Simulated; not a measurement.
# NbMoW: the cost of one run

Program: an electronic-structure code. Level of theory: DFT PBE, scalar-relativistic, plane waves, PAW. These are calculated values, not measurements.

### Step 1. The system as given

Symmetry: Cmm2, No. 35, orthorhombic system. Conventional cell: a = 3.209 Å, b = 4.546 Å, c = 28.307 Å, α = 90.00°, β = 90.00°, γ = 90.00°. Mo (site symmetry mm2) has 2 W at 2.70 Å and 4 Mo at 2.78 Å in its first shell of neighbours. Around W (site symmetry mm2) lie 2 Mo at 2.70 Å and 4 W at 2.78 Å and 2 Nb at 2.82 Å. Nb (site symmetry mm2) has 4 Nb at 2.78 Å and 2 Mo at 2.81 Å and 2 W at 2.82 Å in its first shell of neighbours. Mo (site symmetry mm2) is surrounded by 2 W at 2.70 Å and 4 Mo at 2.78 Å and 2 Nb at 2.81 Å. Nb (site symmetry mm2) is surrounded by 4 Nb at 2.78 Å and 2 W at 2.82 Å.

As a file:

```xyz
6
Lattice="2.7823 0.0000 0.0000 0.9322 2.6215 0.0000 0.0000 0.0000 28.3074" Properties=species:S:1:pos:R:3 pbc="T T T"
Mo    1.8572    1.3107    8.5000
W     0.0000    0.0000   10.6762
Nb    1.8572    1.3107   12.9992
Mo    0.0000    0.0000   15.3082
W     1.8572    1.3107   17.4843
Nb    0.0000    0.0000   19.8074
```

Slab cut from the bulk at the bulk's listed lattice constants, lower half held.

### Step 2. Relaxing the atoms

Contents of input.yaml:

```yaml
crystal:
  lattice:
    - [2.78226352, 0.0, 0.0]
    - [0.93216945, 2.62145959, 0.0]
    - [0.0, 0.0, 28.3073710747]
  atoms:
    - { symbol: Mo, position: [0.5, 0.5, 0.3002751466] }
    - { symbol: W, position: [0.0, 0.0, 0.3771510683] }
    - { symbol: Nb, position: [0.5, 0.5, 0.4592160877] }
    - { symbol: Mo, position: [0.0, 0.0, 0.5407839123] }
    - { symbol: W, position: [0.5, 0.5, 0.617659834] }
    - { symbol: Nb, position: [0.0, 0.0, 0.6997248534] }
basis:
  ecutwfc: 420.0
  fft_grid_basis: typed
kpoints:
  mp_grid: { grid: [10, 10, 1] }
hamiltonian:
  xc: pbe
  pseudopotentials: { kind: paw }
scf:
  occupations: { method: gaussian, width: 0.1 }
output:
  forces: true
  eigenvalues: true
efield:
  axis: 3
  dipole_correction: true
  ramp_width: 0.04
relax:
  adjacent_minimum: "off"
  f_tol: 0.04
  max_steps: 40
  constraints: [{ sites: [0, 1, 2] }]
```

Run with:

```sh
$ dft run input.yaml --threads 1 --pin off --max-ram 2211MiB --backend cpu --events-out ev --progress --plain --runs-dir out
```

Q: Estimate wall time and peak memory on 1 thread of Arm Neoverse N1, shared host.

About 4.7 min, with a peak of 0.56 GiB.
